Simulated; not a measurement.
# TiPd: which structure is lowest, part 2 of 3

Which of 2 starting structures gives the lowest energy for TiPd? Each is relaxed alike.

DFT PBE, scalar-relativistic, plane waves, PAW. The steps go on from the part before.

### Step 6. Probe: one point at the start (candidate B)

input.yaml reads:

```yaml
crystal:
  lattice:
    - [3.6853703523, 0.0, 0.0]
    - [0.0, 3.6853703523, 0.0]
    - [0.0, 0.0, 4.6567859072]
  atoms:
    - { symbol: Ti, position: [0.0, 0.5, 0.2351] }
    - { symbol: Ti, position: [0.5, 0.0, 0.7649] }
    - { symbol: Pd, position: [0.0, 0.0, 0.0] }
    - { symbol: Pd, position: [0.5, 0.5, 0.0] }
basis:
  ecutwfc: 420
kpoints:
  mp_grid: { grid: [6, 6, 4] }
hamiltonian:
  xc: pbe
scf:
  occupations: { method: gaussian, width: 0.1 }
  lower_state_search: "off"
output:
  forces: true
  stress: true
  eigenvalues: true
```

The run is started by

```
dft run input.yaml --threads 1 --pin off --max-ram 2560MiB --backend cpu --events-out ev --progress --plain --runs-dir out
```

The program printed, shortened:

```text
Warning: RAYON_NUM_THREADS=1 ignored (pool sized by the plan → 1); use --threads N
[...]
Pseudopotentials: kind: paw
Pseudopotential: Ti, paw, valence charge 12, recommended cutoff 420 eV (normal), Ti.paw
Pseudopotential: Pd, paw, valence charge 18, recommended cutoff 420 eV (normal), Pd.paw
Functional definition: PBE
[...]
Crystal: 4 atoms, lattice volume = 63.248 Å³
[...]
--- Forces (eV/Å), atoms counted from 1 ---
  atom   1  Ti     0.00000000     0.00000000    12.44591529
  atom   2  Ti     0.00000000     0.00000000   -12.44591529
  atom   3  Pd     0.00000000     0.00000000    -0.00000000
  atom   4  Pd     0.00000000     0.00000000    -0.00000000
[...]
--- Stress (GPa, compression-positive) ---
      108.188723       0.000000       0.000000
        0.000000     108.188723       0.000000
        0.000000       0.000000      57.656370
  P = ⅓ Tr σ = 91.3446 GPa (913.446 kbar)
--- Band table (eV; the first three rows and the last of 30) ---
[...]
```

Run time: 2.1 s. Hardware: 1 thread of Intel Xeon 6975P-C (Granite Rapids), shared host; peak memory 0.38 GiB.

The probe gives pressure 91.3 GPa, largest force 12.45 eV/Å, gap on this mesh none (metal). With stress or forces this large, a rough relaxation on a coarse mesh goes ahead of the careful one.

### Step 7. A loose first relaxation (candidate B)

input.yaml, as its differences from that of step 6:

```diff
@@ -23 +23,6 @@
   eigenvalues: true
+relax:
+  adjacent_minimum: "off"
+  f_tol: 0.04
+  max_steps: 70
+  cell: { stress_tol: 0.4 }
```

The run is started by

```
dft run input.yaml --threads 1 --pin off --max-ram 2560MiB --backend cpu --events-out ev --progress --plain --runs-dir out
```

The program printed:

```text
Warning: RAYON_NUM_THREADS=1 ignored (pool sized by the plan → 1); use --threads N
Engine: dft, x86_64-unknown-linux-gnu
Pseudopotentials: kind: paw
Pseudopotential: Ti, paw, valence charge 12, recommended cutoff 420 eV (normal), Ti.paw
Pseudopotential: Pd, paw, valence charge 18, recommended cutoff 420 eV (normal), Pd.paw
Functional definition: PBE
  parameter kappa = 0.804
  parameter beta = 0.06672455060314922
  exchange = pbe_x(kappa = kappa, mu = beta*pi^2/3)
  correlation = pbe_c(beta = beta)
Crystal: 4 atoms, lattice volume = 63.248 Å³
Basis set: ecut = 420 eV, 1231 PW (Γ), exchange–correlation on 50×50×64 points (8 copies of the dense FFT grid, shifted against one another)
Bands: 36, of which v1, the nominal top of the filled ones, is band 30 counted from 1 (29 counted from 0)
Symmetry: 16 space group operations
Space group: P4/nmm (ITA 129), of the structure as read, at distance tolerance 4.0e-5 Å
k-points: 30 of 144
Non-local potential: Ti, projectors of the file, l = 0: 3, l = 1: 2, l = 2: 3, l = 3: 1
Non-local potential: Pd, projectors of the file, l = 0: 2, l = 1: 2, l = 2: 2, l = 3: 1
PAW form: soft (Blöchl's): semilocal exchange-correlation on the pseudo side does not see the compensation charge
PAW one-centre angular grid: Ti, 590 points (default); XC on 64 Gauss nodes
PAW one-centre angular grid: Pd, 590 points (default); XC on 64 Gauss nodes
Initial density: superposition of atomic densities (neutral atoms: chi_scale 0, normalization atom), corrected by the library's trained network
Initial wavefunctions: pseudopotential atomic-orbital guess
Functional: x = pbe(κ = 0.804, μ = 0.2195149727645171), c = pbe(β = 0.06672455060314922)
SCF iter   1: F=—  HF=-18936.382378 eV  |F-HF|=—  |Δ(HF+E_count)|=         —  Δρ=1.75e-2  dr2=2.36e-1  ethr=1.77e-3  ⟨swp⟩=4.2  Hψ=3795  notcnv=0
preconditioner: auto → Kerker (q_TF=auto, 2.704 Å⁻¹)  [metal: Δε(μ)=0.051 eV  Ē_g=6.239 eV  σ=0.100 eV  W_gap=0.27  n_scr=20 (ndim 8)  ℏωp=24.7 eV  f_vac=0.000  D(μ)=3.37/eV (n_scr^D=28)]
SCF iter   2: F=—  HF=-18936.355875 eV  |F-HF|=—  |Δ(HF+E_count)|=   2.65e-2  Δρ=7.48e-3  dr2=4.64e-2  ethr=3.93e-4  ⟨swp⟩=2.0  Hψ=1458  notcnv=0  defer=26
SCF iter   3: F=—  HF=-18936.350180 eV  |F-HF|=—  |Δ(HF+E_count)|=   5.69e-3  Δρ=1.36e-3  dr2=1.91e-3  ethr=7.73e-5  ⟨swp⟩=2.0  Hψ=1438  notcnv=0  defer=26
SCF iter   4: F=—  HF=-18936.350012 eV  |F-HF|=—  |Δ(HF+E_count)|=   1.68e-4  Δρ=3.01e-4  dr2=1.02e-4  ethr=3.19e-6  ⟨swp⟩=2.0  Hψ=1459  notcnv=0  defer=26
SCF iter   5: F=—  HF=-18936.349996 eV  |F-HF|=—  |Δ(HF+E_count)|=   1.66e-5  Δρ=8.94e-5  dr2=7.78e-6  ethr=1.70e-7  ⟨swp⟩=2.0  Hψ=1457  notcnv=0  defer=26
SCF iter   6: F=—  HF=-18936.349994 eV  |F-HF|=—  |Δ(HF+E_count)|=   1.31e-6  Δρ=2.88e-5  dr2=6.07e-7  ethr=1.30e-8  ⟨swp⟩=2.6  Hψ=1732  notcnv=0  defer=26
SCF iter   7: F=-18936.349994 eV  HF=-18936.349994 eV  |F-HF|=8.93e-9  |Δ(HF+E_count)|=   1.36e-8  Δρ=7.90e-6  dr2=4.10e-8  ethr=1.67e-10  ⟨swp⟩=7.7  Hψ=4254  notcnv=0
SCF 1 converged in 7 iterations: F = -18936.349994 eV  dr2 = 4.10e-8
relax step   1: F+E_penalty+E_count = -18936.34999427 eV  Δ(F+E_penalty+E_count) = +0.000e0 eV  max|allowed force component| = 1.245e1 eV/Å  Δτ_max = 0.0000 Å  P = +91.345 GPa  Ω = 63.248 Å³  (7 SCF iters, dr2 threshold 1.00e-7 eV, accepted)
Crystal: 4 atoms, lattice volume = 70.502 Å³
Basis set: ecut = 420 eV, 1367 PW (Γ), exchange–correlation on 50×50×64 points (8 copies of the dense FFT grid, shifted against one another)
Initial density: handed on by an earlier stage of this run
Initial wavefunctions: those handed on with the density
iter 1 solved again at ethr=1.95e-3 eV; its pass at ethr=3.10e-3 eV (dr2=1.17e0 eV) is discarded
SCF iter   1: F=—  HF=-18942.808042 eV  |F-HF|=—  |Δ(HF+E_count)|=         —  Δρ=3.86e-2  dr2=1.18e0  ethr=1.95e-3  ⟨swp⟩=1.0  Hψ=5777  notcnv=0
preconditioner: auto → Kerker (q_TF=auto, 2.656 Å⁻¹)  [metal: Δε(μ)=0.024 eV  Ē_g=5.388 eV  σ=0.100 eV  W_gap=0.13  n_scr=18 (ndim 8)  ℏωp=23.4 eV  f_vac=0.000  D(μ)=3.91/eV (n_scr^D=36)]
SCF iter   2: F=—  HF=-18942.633148 eV  |F-HF|=—  |Δ(HF+E_count)|=   1.75e-1  Δρ=1.74e-2  dr2=2.49e-1  ethr=1.95e-3  ⟨swp⟩=2.3  Hψ=1347  notcnv=0
SCF iter   3: F=—  HF=-18942.584448 eV  |F-HF|=—  |Δ(HF+E_count)|=   4.87e-2  Δρ=2.88e-3  dr2=1.11e-2  ethr=4.15e-4  ⟨swp⟩=2.2  Hψ=1608  notcnv=0  defer=8
SCF iter   4: F=—  HF=-18942.582802 eV  |F-HF|=—  |Δ(HF+E_count)|=   1.65e-3  Δρ=6.69e-4  dr2=8.56e-4  ethr=1.84e-5  ⟨swp⟩=2.4  Hψ=1539  notcnv=0  defer=10
SCF iter   5: F=—  HF=-18942.582623 eV  |F-HF|=—  |Δ(HF+E_count)|=   1.79e-4  Δρ=1.73e-4  dr2=3.22e-5  ethr=1.43e-6  ⟨swp⟩=2.1  Hψ=1369  notcnv=0  defer=10
SCF iter   6: F=—  HF=-18942.582631 eV  |F-HF|=—  |Δ(HF+E_count)|=   7.89e-6  Δρ=6.50e-5  dr2=3.17e-6  ethr=5.37e-8  ⟨swp⟩=2.1  Hψ=1655  notcnv=0  defer=10
SCF iter   7: F=-18942.582630 eV  HF=-18942.582630 eV  |F-HF|=1.03e-7  |Δ(HF+E_count)|=   6.14e-7  Δρ=2.00e-5  dr2=3.38e-7  ethr=6.67e-10  ⟨swp⟩=7.2  Hψ=4709  notcnv=0
SCF 2 converged in 7 iterations: F = -18942.582630 eV  dr2 = 3.38e-7
relax step   2: F+E_penalty+E_count = -18942.58263016 eV  Δ(F+E_penalty+E_count) = -6.233e0 eV  max|allowed force component| = 5.874e0 eV/Å  Δτ_max = 0.1893 Å  P = +29.972 GPa  Ω = 70.502 Å³  energy of the carried Pulay correction = -5.042e-3 eV  (7 SCF iters, dr2 threshold 4.00e-7 eV, accepted)
Crystal: 4 atoms, lattice volume = 71.613 Å³
Basis set: ecut = 420 eV, 1415 PW (Γ), exchange–correlation on 50×50×64 points (8 copies of the dense FFT grid, shifted against one another)
iter 1 solved again at ethr=1.05e-3 eV; its pass at ethr=3.10e-3 eV (dr2=6.29e-1 eV) is discarded
SCF iter   1: F=—  HF=-18944.687887 eV  |F-HF|=—  |Δ(HF+E_count)|=         —  Δρ=2.30e-2  dr2=6.32e-1  ethr=1.05e-3  ⟨swp⟩=1.0  Hψ=5103  notcnv=0
preconditioner: auto → Kerker (q_TF=auto, 2.649 Å⁻¹)  [metal: Δε(μ)=0.059 eV  Ē_g=4.428 eV  σ=0.100 eV  W_gap=0.30  n_scr=28 (ndim 8)  ℏωp=23.2 eV  f_vac=0.000  D(μ)=4.00/eV (n_scr^D=36)]
SCF iter   2: F=—  HF=-18944.623774 eV  |F-HF|=—  |Δ(HF+E_count)|=   6.41e-2  Δρ=1.28e-2  dr2=2.66e-1  ethr=1.05e-3  ⟨swp⟩=2.0  Hψ=1234  notcnv=0
SCF iter   3: F=—  HF=-18944.572555 eV  |F-HF|=—  |Δ(HF+E_count)|=   5.12e-2  Δρ=2.53e-3  dr2=1.71e-2  ethr=4.44e-4  ⟨swp⟩=2.0  Hψ=1529  notcnv=0
SCF iter   4: F=—  HF=-18944.568904 eV  |F-HF|=—  |Δ(HF+E_count)|=   3.65e-3  Δρ=1.24e-3  dr2=7.46e-4  ethr=2.85e-5  ⟨swp⟩=2.0  Hψ=1425  notcnv=0  defer=1
SCF iter   5: F=—  HF=-18944.568823 eV  |F-HF|=—  |Δ(HF+E_count)|=   8.13e-5  Δρ=2.86e-4  dr2=6.67e-5  ethr=1.24e-6  ⟨swp⟩=2.0  Hψ=1462  notcnv=0  defer=1
SCF iter   6: F=—  HF=-18944.568815 eV  |F-HF|=—  |Δ(HF+E_count)|=   8.46e-6  Δρ=9.68e-5  dr2=7.74e-6  ethr=1.11e-7  ⟨swp⟩=2.2  Hψ=1523  notcnv=0  defer=1
SCF iter   7: F=-18944.568814 eV  HF=-18944.568814 eV  |F-HF|=1.04e-7  |Δ(HF+E_count)|=   7.24e-7  Δρ=2.04e-5  dr2=3.59e-7  ethr=6.67e-10  ⟨swp⟩=4.3  Hψ=4650  notcnv=0
SCF 3 converged in 7 iterations: F = -18944.568814 eV  dr2 = 3.59e-7
relax step   3: F+E_penalty+E_count = -18944.56881386 eV  Δ(F+E_penalty+E_count) = -1.986e0 eV  max|allowed force component| = 3.662e0 eV/Å  Δτ_max = 0.1944 Å  P = +9.529 GPa  Ω = 71.613 Å³  energy of the carried Pulay correction = -5.767e-3 eV  (7 SCF iters, dr2 threshold 4.00e-7 eV, accepted)
[... from here on, the SCF cycles and remarks between the steps are left out ...]
relax step   4: F+E_penalty+E_count = -18945.61972868 eV  Δ(F+E_penalty+E_count) = -1.051e0 eV  max|allowed force component| = 1.823e0 eV/Å  Δτ_max = 0.1947 Å  P = -0.226 GPa  Ω = 70.458 Å³  energy of the carried Pulay correction = -5.013e-3 eV  (7 SCF iters, dr2 threshold 4.00e-7 eV, accepted)
relax step   5: F+E_penalty+E_count = -18946.29645599 eV  Δ(F+E_penalty+E_count) = -6.767e-1 eV  max|allowed force component| = 1.232e0 eV/Å  Δτ_max = 0.1859 Å  P = +0.376 GPa  Ω = 65.933 Å³  energy of the carried Pulay correction = -1.932e-3 eV  (8 SCF iters, dr2 threshold 4.00e-7 eV, accepted)
relax step   6: F+E_penalty+E_count = -18946.70053425 eV  Δ(F+E_penalty+E_count) = -4.041e-1 eV  max|allowed force component| = 7.644e-1 eV/Å  Δτ_max = 0.1356 Å  P = +3.477 GPa  Ω = 62.721 Å³  energy of the carried Pulay correction = +3.893e-4 eV  (7 SCF iters, dr2 threshold 4.00e-7 eV, accepted)
relax step   7: F+E_penalty+E_count = -18946.96071511 eV  Δ(F+E_penalty+E_count) = -2.602e-1 eV  max|allowed force component| = 5.697e-1 eV/Å  Δτ_max = 0.1270 Å  P = +6.467 GPa  Ω = 60.587 Å³  energy of the carried Pulay correction = +1.998e-3 eV  (7 SCF iters, dr2 threshold 4.00e-7 eV, accepted)
relax step   8: F+E_penalty+E_count = -18947.13367185 eV  Δ(F+E_penalty+E_count) = -1.730e-1 eV  max|allowed force component| = 1.991e-2 eV/Å  Δτ_max = 0.2000 Å  P = -3.455 GPa  Ω = 63.778 Å³  energy of the carried Pulay correction = -3.876e-4 eV  (7 SCF iters, dr2 threshold 4.00e-7 eV, accepted)
relax step   9: F+E_penalty+E_count = -18947.15038350 eV  Δ(F+E_penalty+E_count) = -1.671e-2 eV  max|allowed force component| = 4.163e-4 eV/Å  Δτ_max = 0.0065 Å  P = +0.293 GPa  Ω = 62.249 Å³  energy of the carried Pulay correction = +7.400e-4 eV  (6 SCF iters, dr2 threshold 4.00e-7 eV, accepted)
relax step  10: F+E_penalty+E_count = -18947.15366321 eV  Δ(F+E_penalty+E_count) = -3.280e-3 eV  max|allowed force component| = 4.085e-4 eV/Å  Δτ_max = 0.0000 Å  P = +0.436 GPa  Ω = 62.249 Å³  stress off target by 5.22e-1 GPa  SCF on the basis re-selected at this cell (its energy is not comparable with the rows above)  (6 SCF iters)
relax step  11: F+E_penalty+E_count = -18947.15393582 eV  Δ(F+E_penalty+E_count) = -2.726e-4 eV  max|allowed force component| = 8.061e-4 eV/Å  Δτ_max = 0.0004 Å  P = +0.028 GPa  Ω = 62.416 Å³  energy of the carried Pulay correction = -4.570e-5 eV  (6 SCF iters, dr2 threshold 4.00e-7 eV, accepted)
iter 1 solved again at ethr=3.86e-8 eV; its pass at ethr=3.10e-3 eV (dr2=2.32e-5 eV) is discarded
SCF iter   1: F=—  HF=-18947.154004 eV  |F-HF|=—  |Δ(HF+E_count)|=         —  Δρ=7.27e-6  dr2=1.58e-8  ethr=3.86e-8  ⟨swp⟩=3.0  Hψ=6073  notcnv=0
preconditioner: auto → Kerker (q_TF=auto, 2.710 Å⁻¹)  [metal: Δε(μ)=0.027 eV  Ē_g=4.378 eV  σ=0.100 eV  W_gap=0.15  n_scr=18 (ndim 8)  ℏωp=24.9 eV  f_vac=0.000  D(μ)=4.46/eV (n_scr^D=56)]
SCF iter   2: F=—  HF=-18947.153986 eV  |F-HF|=—  |Δ(HF+E_count)|=   1.81e-5  Δρ=3.88e-6  dr2=5.85e-9  ethr=2.63e-11  ⟨swp⟩=2.0  Hψ=1979  notcnv=0
iter 3 did not close the SCF: its close was put off for the readings that it lacked (scf_convergence_deferred on its scf_iter line)
SCF iter   3: F=-18947.153986 eV  HF=-18947.153986 eV  |F-HF|=2.91e-10  |Δ(HF+E_count)|=  2.76e-10  Δρ=9.46e-7  dr2=6.40e-10  ethr=9.75e-12  ⟨swp⟩=2.2  Hψ=1399  notcnv=0
iter 4 did not close the SCF: its close was put off for the readings that it lacked (scf_convergence_deferred on its scf_iter line)
SCF iter   4: F=-18947.153986 eV  HF=-18947.153986 eV  |F-HF|=7.28e-11  |Δ(HF+E_count)|=  9.46e-11  Δρ=3.93e-7  dr2=1.46e-10  ethr=1.07e-12  ⟨swp⟩=2.4  Hψ=1757  notcnv=0
iter 5 did not close the SCF: its close was put off for the readings that it lacked (scf_convergence_deferred on its scf_iter line)
SCF iter   5: F=-18947.153986 eV  HF=-18947.153986 eV  |F-HF|=0.00e0  |Δ(HF+E_count)|=  3.27e-11  Δρ=8.91e-8  dr2=4.01e-12  ethr=1.00e-12  ⟨swp⟩=1.0  Hψ=1080  notcnv=0
SCF iter   6: F=-18947.153986 eV  HF=-18947.153986 eV  |F-HF|=7.28e-12  |Δ(HF+E_count)|=  3.64e-12  Δρ=3.06e-8  dr2=4.79e-13  ethr=1.00e-12  ⟨swp⟩=1.0  Hψ=2281  notcnv=0
SCF 12 converged in 6 iterations: F = -18947.153986 eV  dr2 = 4.79e-13
relax step  12: F+E_penalty+E_count = -18947.15398601 eV  Δ(F+E_penalty+E_count) = -5.018e-5 eV  max|allowed force component| = 8.070e-4 eV/Å  Δτ_max = 0.0000 Å  P = +0.027 GPa  Ω = 62.416 Å³  stress off target by 5.73e-2 GPa  SCF on the basis re-selected at this cell (its energy is not comparable with the rows above)  (6 SCF iters)
basis re-selected at this cell: Δ(F+E_penalty+E_count) = -5.018e-5 eV, ΔP = -0.002 GPa vs the last step (what re-selecting the basis moved, of the pressure what is left beyond the Pulay correction that the steps carried, after the strain that the cell walked since its last selection, with what the two solves' SCF thresholds leave and, on support functions, any second-order correction that the steps lacked; it is no measure of the basis error at this ecutwfc). This SCF's stress stands 5.73e-2 GPa from its target on what of the cell is left free (relax.cell.stress_tol is 4.00e-1 GPa) and its largest allowed force component is 8.07e-4 eV/Å (relax.f_tol is 4.00e-2 eV/Å): within both
SCF converged after 6 iterations
Free energy (F): -18947.153986 eV
Harris-Foulkes:  -18947.153986 eV  (|F-HF|=7.28e-12)
Internal energy: -18947.131680 eV  (E = F + TS)
E sigma→0 (E₀):  -18947.142833 eV
Entropy (-TS):   -0.022306 eV (-5.576 meV/atom)
Fermi energy:    17.225355 eV
--- Per-component energies (eV) ---
  E_band       = -625.035918
  E_kinetic    = 1572.368567
  E_local      = -5422.183546  (includes V_loc(G=0)·N_el)
  E_nonlocal   = 445.615459
  E_hartree    = 2223.690517
  E_xc         = -534.639292
  E_vxc        = -670.299940  (∫ρ·V_xc dr)
  E_paw        = -9593.425243  (= ΣΔE_a)
  E_vpaw       = -997.918143  (= ΣTr[D̂ρ^β])
  E_aug_tail   = 0.000704  (compensation charges beyond the density's cutoff)
  E_ewald      = -7638.558844
  E_smearing   = -0.022306  (= −TS)
  E_closure    = 0.000000  (closes the sum)
  Σ components = -18947.153986   (vs F -18947.153986, Δ=0.00e0)
--- Forces (eV/Å), atoms counted from 1 ---
  atom   1  Ti     0.00000000     0.00000000    -0.00080698
  atom   2  Ti     0.00000000     0.00000000     0.00080698
  atom   3  Pd     0.00000000     0.00000000     0.00000000
  atom   4  Pd     0.00000000     0.00000000     0.00000000
  max |Σ_I F_I| component: 1.08e-19 eV/Å
--- Stress (GPa, compression-positive) ---
        0.057300       0.000000       0.000000
        0.000000       0.057300       0.000000
        0.000000       0.000000      -0.034537
  P = ⅓ Tr σ = 0.0267 GPa (0.267 kbar)
--- Band table (eV; the first three rows and the last of 30) ---
  k-point 0: bands = ["-67.7177", "-67.6914", "-39.7704", "-39.6549", "-33.4765", "-33.4765", "-33.4553", "-33.4214", "-33.3248", "-33.3248", "-16.1551", "-16.1551", "-16.0600", "-15.9601", "-15.7481", "-15.7481", "10.1284", "11.8240", "12.1276", "12.2740", "12.6082", "12.6082", "12.7102", "14.5222", "14.5222", "15.5465", "16.4904", "16.7702", "17.7372", "17.8695", "19.4901", "19.4901", "19.8409", "19.9218", "19.9218", "19.9542"]
  k-point 1: bands = ["-67.7176", "-67.6914", "-39.7714", "-39.6545", "-33.4762", "-33.4762", "-33.4537", "-33.4227", "-33.3246", "-33.3246", "-16.1574", "-16.1574", "-16.0744", "-15.9684", "-15.7489", "-15.7489", "10.8099", "12.0884", "12.4035", "12.4236", "12.8693", "12.8693", "13.3611", "14.6465", "14.6465", "15.5743", "16.4915", "16.4999", "16.7565", "16.9401", "17.3701", "17.3701", "18.8663", "19.4664", "19.4664", "19.5820"]
  k-point 2: bands = ["-67.7176", "-67.6914", "-39.7724", "-39.6542", "-33.4759", "-33.4759", "-33.4521", "-33.4241", "-33.3245", "-33.3245", "-16.1597", "-16.1597", "-16.0887", "-15.9766", "-15.7497", "-15.7497", "11.7767", "12.3796", "12.5483", "13.1192", "13.2192", "13.2192", "14.6912", "14.7872", "14.7872", "14.9839", "15.1440", "15.6026", "16.2197", "16.3117", "16.3117", "16.4927", "18.2554", "19.0095", "19.0095", "19.2815"]
  k-point 29: bands = ["-67.7044", "-67.7044", "-39.7111", "-39.7111", "-33.4945", "-33.4945", "-33.4412", "-33.4412", "-33.3105", "-33.3105", "-16.2156", "-16.2156", "-16.0216", "-16.0216", "-15.7064", "-15.7064", "12.1251", "12.1251", "12.3390", "12.3390", "14.1837", "14.1837", "14.2567", "14.2567", "14.5993", "14.5993", "17.2113", "17.2113", "17.4267", "17.4267", "17.5932", "17.5932", "17.8108", "17.8108", "19.4089", "19.4089"]
--- Relaxed structure (10 steps of the walk, 10 accepted, 2 SCFs on fresh bases) ---
  F+E_penalty+E_count = -18947.15398601 eV   max|allowed force component| = 8.070e-4 eV/Å   (the final SCF, on the basis selected at the relaxed cell)
  cell:  # Å, volume = 62.4157 Å³
    - [3.984746337295959, -1.2915467000943887e-33, 0.0]
    - [-1.2915467000943887e-33, 3.984746337295959, 0.0]
    - [0.0, 0.0, 3.930902561145854]
  atoms:
    - { symbol: Ti, position: [-1.0615066670558923e-35, 0.5, 0.5000511616651868] }
    - { symbol: Ti, position: [0.5, -1.0206794875538372e-37, 0.4999488383348132] }
    - { symbol: Pd, position: [8.16543590042994e-37, 4.7971935915025904e-36, 1.4900607505229716e-18] }
    - { symbol: Pd, position: [0.5, 0.5, 1.4900607505229714e-18] }
```

Run time: 42 s. Hardware: 1 thread of Intel Xeon 6975P-C (Granite Rapids), shared host; peak memory 0.4 GiB.

Step by step:

```csv
step,energy from step 1 (eV/cell),largest force component (eV/Å),pressure (GPa),volume (Å³)
1,0.0000,12.4459,91.34,63.25
2,-6.2326,5.8740,29.97,70.50
3,-8.2188,3.6623,9.53,71.61
4,-9.2697,1.8227,-0.23,70.46
5,-9.9465,1.2319,0.38,65.93
6,-10.3505,0.7644,3.48,62.72
7,-10.6107,0.5697,6.47,60.59
8,-10.7837,0.0199,-3.46,63.78
9,-10.8004,0.0004,0.29,62.25
10,-10.8037,0.0004,0.44,62.25
11,-10.8039,0.0008,0.03,62.42
12,-10.8040,0.0008,0.03,62.42
```

Step 1 is the start. Steps 10, 12 each repeat the geometry before them on a plane-wave basis chosen anew, so the energy can jump there without any move.

|  | before | after | change |
| --- | --- | --- | --- |
| a (Å) | 3.685 | 3.985 | +8.1 % |
| b (Å) | 3.685 | 3.985 | +8.1 % |
| c (Å) | 4.657 | 3.931 | -15.6 % |
| volume (Å³/atom) | 15.81 | 15.60 | -1.3 % |
| shortest distance (Å) | 2.143 | 2.799 | +30.6 % |
| space group (0.01 Å) | P4/nmm | P4/mmm | changed |

[end of part 2 of 3]
